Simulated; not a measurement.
# Ga3B2As: from a guess to a relaxed structure, part 3 of 4

The task: take a trial cell of Ga3B2As to zero force and stress.

DFT PBE, scalar-relativistic, plane waves, PAW.

**4. Another rough relaxation**

The end of the coarse run is made exact in the group found at a tolerance of 0.06 Å and reduced to its primitive cell.

input.yaml reads:

```yaml
crystal:
  lattice:
    - [3.5358875885, 0.0, 0.0]
    - [0.0, 3.5358875885, 0.0]
    - [0.0, 0.0, 7.0863024385]
  atoms:
    - { symbol: Ga, position: [0.0, 0.5, 0.3752183634] }
    - { symbol: Ga, position: [0.5, 0.0, 0.6247816366] }
    - { symbol: Ga, position: [0.5, 0.5, 0.0] }
    - { symbol: B, position: [0.0, 0.5, 0.6958293798] }
    - { symbol: B, position: [0.5, 0.0, 0.3041706202] }
    - { symbol: As, position: [0.0, 0.0, 0.0] }
basis:
  ecutwfc: 420
kpoints:
  mp_grid: { grid: [6, 6, 4] }
hamiltonian:
  xc: pbe
scf:
  occupations: { method: gaussian, width: 0.1 }
  lower_state_search: "off"
output:
  forces: true
  stress: true
  eigenvalues: true
relax:
  adjacent_minimum: "off"
  f_tol: 0.04
  max_steps: 70
  cell: { stress_tol: 0.4 }
```

Command:

```
$ dft run input.yaml --threads 1 --pin off --max-ram 2560MiB --backend cpu --events-out ev --progress --plain --runs-dir out
```

The log of the run:

```text
Warning: RAYON_NUM_THREADS=1 ignored (pool sized by the plan → 1); use --threads N
Engine: dft, x86_64-unknown-linux-gnu
Pseudopotentials: kind: paw
Pseudopotential: Ga, paw, valence charge 13, recommended cutoff 420 eV (normal), Ga.paw
Pseudopotential: B, paw, valence charge 3, recommended cutoff 420 eV (normal), B.paw
Pseudopotential: As, paw, valence charge 15, recommended cutoff 420 eV (normal), As.paw
Functional definition: PBE
  parameter kappa = 0.804
  parameter beta = 0.06672455060314922
  exchange = pbe_x(kappa = kappa, mu = beta*pi^2/3)
  correlation = pbe_c(beta = beta)
Crystal: 6 atoms, lattice volume = 88.597 Å³
Basis set: ecut = 420 eV, 1715 PW (Γ), exchange–correlation on 48×48×96 points (8 copies of the dense FFT grid, shifted against one another)
Bands: 36, of which v1, the nominal top of the filled ones, is band 30 counted from 1 (29 counted from 0)
Symmetry: 8 space group operations
Space group: P-4m2 (ITA 115), of the structure as read, at distance tolerance 4.5e-5 Å
k-points: 30 of 144 (time reversal used)
Non-local potential: Ga, projectors of the file, l = 0: 2, l = 1: 2, l = 2: 3, l = 3: 1
Non-local potential: B, projectors of the file, l = 0: 2, l = 1: 2, l = 2: 1
Non-local potential: As, projectors of the file, l = 0: 2, l = 1: 2, l = 2: 3, l = 3: 1
PAW form: soft (Blöchl's): semilocal exchange-correlation on the pseudo side does not see the compensation charge
PAW one-centre angular grid: Ga, 590 points (default); XC on 64 Gauss nodes
PAW one-centre angular grid: B, 110 points (default); XC on 64 Gauss nodes
PAW one-centre angular grid: As, 590 points (default); XC on 64 Gauss nodes
Initial density: superposition of atomic densities (neutral atoms: chi_scale 0, normalization atom), corrected by the library's trained network
Initial wavefunctions: pseudopotential atomic-orbital guess
Functional: x = pbe(κ = 0.804, μ = 0.2195149727645171), c = pbe(β = 0.06672455060314922)
SCF iter   1: F=—  HF=-16511.743254 eV  |F-HF|=—  |Δ(HF+E_count)|=         —  Δρ=3.19e-3  dr2=1.14e-2  ethr=1.77e-3  ⟨swp⟩=5.6  Hψ=4286  notcnv=0
preconditioner: auto → Kerker (q_TF=auto, 2.557 Å⁻¹)  [metal: Δε(μ)=0.004 eV  Ē_g=13.387 eV  σ=0.100 eV  W_gap=0.02  n_scr=28 (ndim 8)  ℏωp=27.9 eV  f_vac=0.000  D(μ)=4.02/eV (n_scr^D=38)]
SCF iter   2: F=—  HF=-16511.740414 eV  |F-HF|=—  |Δ(HF+E_count)|=   2.84e-3  Δρ=1.78e-3  dr2=3.74e-3  ethr=1.90e-5  ⟨swp⟩=1.2  Hψ=1331  notcnv=0
SCF iter   3: F=—  HF=-16511.739915 eV  |F-HF|=—  |Δ(HF+E_count)|=   4.99e-4  Δρ=5.94e-4  dr2=2.47e-4  ethr=6.23e-6  ⟨swp⟩=2.0  Hψ=1958  notcnv=0
SCF iter   4: F=—  HF=-16511.739615 eV  |F-HF|=—  |Δ(HF+E_count)|=   3.00e-4  Δρ=2.09e-4  dr2=6.03e-5  ethr=4.11e-7  ⟨swp⟩=2.0  Hψ=1941  notcnv=0
SCF iter   5: F=—  HF=-16511.739592 eV  |F-HF|=—  |Δ(HF+E_count)|=   2.32e-5  Δρ=8.16e-5  dr2=8.93e-6  ethr=1.01e-7  ⟨swp⟩=2.0  Hψ=1944  notcnv=0
SCF iter   6: F=—  HF=-16511.739591 eV  |F-HF|=—  |Δ(HF+E_count)|=   6.64e-7  Δρ=4.78e-5  dr2=2.44e-6  ethr=1.49e-8  ⟨swp⟩=2.0  Hψ=1870  notcnv=0
SCF iter   7: F=—  HF=-16511.739590 eV  |F-HF|=—  |Δ(HF+E_count)|=   8.33e-7  Δρ=1.22e-5  dr2=1.19e-7  ethr=4.07e-9  ⟨swp⟩=2.0  Hψ=1959  notcnv=0
SCF iter   8: F=-16511.739590 eV  HF=-16511.739590 eV  |F-HF|=3.41e-8  |Δ(HF+E_count)|=   6.81e-9  Δρ=4.36e-6  dr2=2.07e-8  ethr=1.67e-10  ⟨swp⟩=6.6  Hψ=4211  notcnv=0
SCF 1 converged in 8 iterations: F = -16511.739590 eV  dr2 = 2.07e-8
relax step   1: F+E_penalty+E_count = -16511.73959008 eV  Δ(F+E_penalty+E_count) = +0.000e0 eV  max|allowed force component| = 9.799e-2 eV/Å  Δτ_max = 0.0000 Å  P = -0.178 GPa  Ω = 88.597 Å³  (8 SCF iters, dr2 threshold 1.00e-7 eV, accepted)
Crystal: 6 atoms, lattice volume = 87.815 Å³
Basis set: ecut = 420 eV, 1707 PW (Γ), exchange–correlation on 48×48×96 points (8 copies of the dense FFT grid, shifted against one another)
Initial density: handed on by an earlier stage of this run
Initial wavefunctions: those handed on with the density
iter 1 solved again at ethr=7.81e-6 eV; its pass at ethr=3.10e-3 eV (dr2=4.69e-3 eV) is discarded
SCF iter   1: F=—  HF=-16511.746627 eV  |F-HF|=—  |Δ(HF+E_count)|=         —  Δρ=3.85e-3  dr2=4.73e-3  ethr=7.81e-6  ⟨swp⟩=1.1  Hψ=5153  notcnv=0
preconditioner: auto → Kerker (q_TF=auto, 2.560 Å⁻¹)  [metal: Δε(μ)=0.010 eV  Ē_g=13.422 eV  σ=0.100 eV  W_gap=0.06  n_scr=28 (ndim 8)  ℏωp=28.0 eV  f_vac=0.000  D(μ)=3.22/eV (n_scr^D=28)]
SCF iter   2: F=—  HF=-16511.745975 eV  |F-HF|=—  |Δ(HF+E_count)|=   6.52e-4  Δρ=2.01e-3  dr2=1.41e-3  ethr=7.81e-6  ⟨swp⟩=1.0  Hψ=1080  notcnv=0
SCF iter   3: F=—  HF=-16511.745868 eV  |F-HF|=—  |Δ(HF+E_count)|=   1.07e-4  Δρ=2.54e-4  dr2=8.51e-5  ethr=2.36e-6  ⟨swp⟩=2.0  Hψ=1776  notcnv=0
SCF iter   4: F=—  HF=-16511.745834 eV  |F-HF|=—  |Δ(HF+E_count)|=   3.42e-5  Δρ=1.31e-4  dr2=1.67e-5  ethr=1.42e-7  ⟨swp⟩=2.0  Hψ=1981  notcnv=0
SCF iter   5: F=—  HF=-16511.745828 eV  |F-HF|=—  |Δ(HF+E_count)|=   5.33e-6  Δρ=4.21e-5  dr2=2.37e-6  ethr=2.79e-8  ⟨swp⟩=2.5  Hψ=1984  notcnv=0
SCF iter   6: F=—  HF=-16511.745828 eV  |F-HF|=—  |Δ(HF+E_count)|=   4.79e-7  Δρ=2.33e-5  dr2=4.96e-7  ethr=1.00e-9  ⟨swp⟩=6.2  Hψ=4847  notcnv=0
SCF iter   7: F=-16511.745827 eV  HF=-16511.745828 eV  |F-HF|=3.64e-8  |Δ(HF+E_count)|=   3.10e-7  Δρ=6.30e-6  dr2=7.15e-8  ethr=8.26e-10  ⟨swp⟩=5.1  Hψ=4282  notcnv=0
SCF 2 converged in 7 iterations: F = -16511.745827 eV  dr2 = 7.15e-8
relax step   2: F+E_penalty+E_count = -16511.74582748 eV  Δ(F+E_penalty+E_count) = -6.237e-3 eV  max|allowed force component| = 1.115e-1 eV/Å  Δτ_max = 0.0479 Å  P = +0.467 GPa  Ω = 87.815 Å³  energy of the carried Pulay correction = +4.210e-4 eV  (7 SCF iters, dr2 threshold 6.00e-7 eV, accepted)
Crystal: 6 atoms, lattice volume = 88.333 Å³
iter 1 solved again at ethr=1.13e-6 eV; its pass at ethr=3.10e-3 eV (dr2=6.75e-4 eV) is discarded
SCF iter   1: F=—  HF=-16511.748431 eV  |F-HF|=—  |Δ(HF+E_count)|=         —  Δρ=1.41e-3  dr2=6.49e-4  ethr=1.13e-6  ⟨swp⟩=2.0  Hψ=4971  notcnv=0
preconditioner: auto → Kerker (q_TF=auto, 2.558 Å⁻¹)  [metal: Δε(μ)=0.014 eV  Ē_g=13.401 eV  σ=0.100 eV  W_gap=0.08  n_scr=28 (ndim 8)  ℏωp=27.9 eV  f_vac=0.000  D(μ)=3.47/eV (n_scr^D=36)]
SCF iter   2: F=—  HF=-16511.748338 eV  |F-HF|=—  |Δ(HF+E_count)|=   9.34e-5  Δρ=7.36e-4  dr2=1.79e-4  ethr=1.08e-6  ⟨swp⟩=1.0  Hψ=1080  notcnv=0
SCF iter   3: F=—  HF=-16511.748322 eV  |F-HF|=—  |Δ(HF+E_count)|=   1.60e-5  Δρ=8.54e-5  dr2=7.20e-6  ethr=2.98e-7  ⟨swp⟩=2.0  Hψ=1652  notcnv=0
SCF iter   4: F=—  HF=-16511.748322 eV  |F-HF|=—  |Δ(HF+E_count)|=   4.08e-7  Δρ=4.18e-5  dr2=1.60e-6  ethr=1.20e-8  ⟨swp⟩=2.0  Hψ=1985  notcnv=0
SCF iter   5: F=-16511.748320 eV  HF=-16511.748320 eV  |F-HF|=5.21e-8  |Δ(HF+E_count)|=   1.20e-6  Δρ=1.03e-5  dr2=1.11e-7  ethr=1.00e-9  ⟨swp⟩=5.4  Hψ=4624  notcnv=0
SCF 3 converged in 5 iterations: F = -16511.748320 eV  dr2 = 1.11e-7
relax step   3: F+E_penalty+E_count = -16511.74832029 eV  Δ(F+E_penalty+E_count) = -2.493e-3 eV  max|allowed force component| = 2.658e-2 eV/Å  Δτ_max = 0.0177 Å  P = +0.000 GPa  Ω = 88.333 Å³  energy of the carried Pulay correction = +1.417e-4 eV  (5 SCF iters, dr2 threshold 6.00e-7 eV, accepted)
Initial wavefunctions: pseudopotential atomic-orbital guess (no wavefunctions were taken with the density)
iter 1 solved again at ethr=9.43e-8 eV; its pass at ethr=3.10e-3 eV (dr2=5.66e-5 eV) is discarded
SCF iter   1: F=—  HF=-16511.748239 eV  |F-HF|=—  |Δ(HF+E_count)|=         —  Δρ=5.87e-5  dr2=1.91e-7  ethr=9.43e-8  ⟨swp⟩=2.5  Hψ=6460  notcnv=0
preconditioner: auto → Kerker (q_TF=auto, 2.558 Å⁻¹)  [metal: Δε(μ)=0.016 eV  Ē_g=13.400 eV  σ=0.100 eV  W_gap=0.09  n_scr=28 (ndim 8)  ℏωp=27.9 eV  f_vac=0.000  D(μ)=3.46/eV (n_scr^D=36)]
SCF iter   2: F=—  HF=-16511.748240 eV  |F-HF|=—  |Δ(HF+E_count)|=   1.14e-6  Δρ=3.02e-5  dr2=7.36e-8  ethr=3.18e-10  ⟨swp⟩=2.0  Hψ=1844  notcnv=0
SCF iter   3: F=—  HF=-16511.748243 eV  |F-HF|=—  |Δ(HF+E_count)|=   3.03e-6  Δρ=9.07e-6  dr2=1.99e-8  ethr=1.23e-10  ⟨swp⟩=2.3  Hψ=1750  notcnv=0
SCF iter   4: F=-16511.748243 eV  HF=-16511.748243 eV  |F-HF|=2.03e-8  |Δ(HF+E_count)|=   2.26e-7  Δρ=2.73e-6  dr2=2.97e-9  ethr=6.40e-12  ⟨swp⟩=2.8  Hψ=4175  notcnv=0
SCF 4 converged in 4 iterations: F = -16511.748243 eV  dr2 = 2.97e-9
relax step   4: F+E_penalty+E_count = -16511.74824315 eV  Δ(F+E_penalty+E_count) = +7.714e-5 eV  max|allowed force component| = 2.646e-2 eV/Å  Δτ_max = 0.0000 Å  P = -0.000 GPa  Ω = 88.333 Å³  stress off target by 3.79e-1 GPa  SCF on the basis re-selected at this cell (its energy is not comparable with the rows above)  (4 SCF iters)
basis re-selected at this cell: Δ(F+E_penalty+E_count) = +7.714e-5 eV, ΔP = -0.001 GPa vs the last step (what re-selecting the basis moved, of the pressure what is left beyond the Pulay correction that the steps carried, after the strain that the cell walked since its last selection, with what the two solves' SCF thresholds leave and, on support functions, any second-order correction that the steps lacked; it is no measure of the basis error at this ecutwfc). This SCF's stress stands 3.79e-1 GPa from its target on what of the cell is left free (relax.cell.stress_tol is 4.00e-1 GPa) and its largest allowed force component is 2.65e-2 eV/Å (relax.f_tol is 4.00e-2 eV/Å): within both
SCF converged after 4 iterations
Free energy (F): -16511.748243 eV
Harris-Foulkes:  -16511.748243 eV  (|F-HF|=2.03e-8)
Internal energy: -16511.730949 eV  (E = F + TS)
E sigma→0 (E₀):  -16511.739596 eV
Entropy (-TS):   -0.017294 eV (-2.882 meV/atom)
Fermi energy:    10.620710 eV
--- Per-component energies (eV) ---
  E_band       = -276.993408
  E_kinetic    = 529.694192
  E_local      = -7277.870073  (includes V_loc(G=0)·N_el)
  E_nonlocal   = 628.018051
  E_hartree    = 3583.746554
  E_xc         = -347.165857
  E_vxc        = -324.600049  (∫ρ·V_xc dr)
  E_paw        = -7954.304571  (= ΣΔE_a)
  E_vpaw       = -999.728704  (= ΣTr[D̂ρ^β])
  E_aug_tail   = -0.000349  (compensation charges beyond the density's cutoff)
  E_ewald      = -5673.848895
  E_smearing   = -0.017294  (= −TS)
  E_closure    = 0.000000  (closes the sum)
  Σ components = -16511.748243   (vs F -16511.748243, Δ=0.00e0)
--- Forces (eV/Å), atoms counted from 1 ---
  atom   1  Ga    -0.00000000    -0.00000000     0.02646345
  atom   2  Ga     0.00000000     0.00000000    -0.02646345
  atom   3  Ga    -0.00000000    -0.00000000     0.00000000
  atom   4  B      0.00000000     0.00000000     0.00639775
  atom   5  B     -0.00000000    -0.00000000    -0.00639775
  atom   6  As     0.00000000     0.00000000    -0.00000000
  max |Σ_I F_I| component: 3.47e-16 eV/Å
--- Stress (GPa, compression-positive) ---
        0.188947       0.000000       0.000000
        0.000000       0.188947       0.000000
        0.000000       0.000000      -0.378857
  P = ⅓ Tr σ = -0.0003 GPa (-0.003 kbar)
--- Band table (eV; the first three rows and the last of 30) ---
  k-point 0: bands = ["-25.7001", "-25.6739", "-25.6739", "-25.6433", "-25.6350", "-4.8027", "-4.6312", "-4.6027", "-4.5440", "-4.5440", "-4.2416", "-4.1441", "-4.1161", "-4.1161", "-4.1001", "-4.0959", "-4.0593", "-4.0226", "-4.0226", "-4.0117", "-3.2519", "0.2959", "1.5761", "7.7025", "7.7025", "8.1991", "8.7446", "9.9822", "10.2253", "10.6318", "10.6318", "11.3030", "11.3030", "12.4662", "12.5990", "14.5064"]
  k-point 1: bands = ["-25.7001", "-25.6739", "-25.6739", "-25.6433", "-25.6351", "-4.8014", "-4.6306", "-4.6027", "-4.5440", "-4.5440", "-4.2440", "-4.1452", "-4.1137", "-4.1137", "-4.1002", "-4.0873", "-4.0582", "-4.0253", "-4.0253", "-4.0116", "-3.2144", "-0.2589", "2.5886", "6.6092", "7.7941", "7.7941", "8.9898", "9.6937", "9.9991", "9.9991", "11.5569", "11.8690", "12.0051", "12.0051", "13.3948", "14.8823"]
  k-point 2: bands = ["-25.7001", "-25.6739", "-25.6739", "-25.6433", "-25.6351", "-4.8001", "-4.6300", "-4.6027", "-4.5440", "-4.5440", "-4.2462", "-4.1463", "-4.1111", "-4.1111", "-4.1004", "-4.0789", "-4.0572", "-4.0280", "-4.0280", "-4.0115", "-3.1725", "-0.5997", "4.0232", "4.8927", "7.9064", "7.9064", "9.0336", "9.6100", "9.6100", "9.7186", "11.2698", "12.4628", "12.4628", "12.9493", "13.3399", "16.0006"]
  k-point 29: bands = ["-25.6964", "-25.6754", "-25.6754", "-25.6471", "-25.6255", "-4.9134", "-4.5782", "-4.5782", "-4.5543", "-4.5093", "-4.1996", "-4.1996", "-4.1620", "-4.1552", "-4.0669", "-4.0669", "-4.0413", "-4.0301", "-4.0077", "-4.0077", "0.2966", "3.6343", "3.6343", "4.6015", "4.6015", "4.8120", "5.4561", "5.8993", "9.3009", "9.4464", "9.4464", "10.2543", "10.2803", "10.2803", "10.5974", "13.0432"]
--- Relaxed structure (3 steps of the walk, 3 accepted, 1 SCFs on fresh bases) ---
  F+E_penalty+E_count = -16511.74824315 eV   max|allowed force component| = 2.646e-2 eV/Å   (the final SCF, on the basis selected at the relaxed cell)
  cell:  # Å, volume = 88.3326 Å³
    - [3.5489531573150757, 0.0, 6.110265277688481e-34]
    - [0.0, 3.5489531573150757, 0.0]
    - [1.224563469664323e-33, 0.0, 7.013266560268948]
  atoms:
    - { symbol: Ga, position: [4.992906980687988e-34, 0.5000000000000001, 0.3709547573740755] }
    - { symbol: Ga, position: [0.5000000000000001, 0.0, 0.6290452426259245] }
    - { symbol: Ga, position: [0.5000000000000001, 0.5000000000000001, -1.8359964428190634e-19] }
    - { symbol: B, position: [-3.7219852037855914e-34, 0.5000000000000001, 0.6936647726934168] }
    - { symbol: B, position: [0.5000000000000001, 0.0, 0.3063352273065834] }
    - { symbol: As, position: [-8.62411205755198e-34, 0.0, -1.8359964428190634e-19] }
```

It took 32 s on 1 thread of Intel Xeon at 2.70GHz, shared host; peak memory 0.41 GiB.

Step by step:

```csv
step,energy from step 1 (eV/cell),largest force component (eV/Å),pressure (GPa),volume (Å³)
1,0.0000,0.0980,-0.18,88.60
2,-0.0062,0.1115,0.47,87.81
3,-0.0087,0.0266,0.00,88.33
4,-0.0087,0.0265,0.00,88.33
```

Step 1 is the start. Step 4 repeats the geometry before it on a plane-wave basis chosen anew for that cell, so its energy need not be comparable with the rows above.

|  | before | after | change |
| --- | --- | --- | --- |
| a (Å) | 3.536 | 3.549 | +0.4 % |
| b (Å) | 3.536 | 3.549 | +0.4 % |
| c (Å) | 7.086 | 7.013 | -1.0 % |
| volume (Å³/atom) | 14.77 | 14.72 | -0.3 % |
| shortest distance (Å) | 2.272 | 2.263 | -0.4 % |
| space group (0.01 Å) | P-4m2 | P-4m2 | same |

Forces and stress were held to the start's 8 operations: a distortion of lower symmetry was not tested.

(Continued in part 4 of 4.)
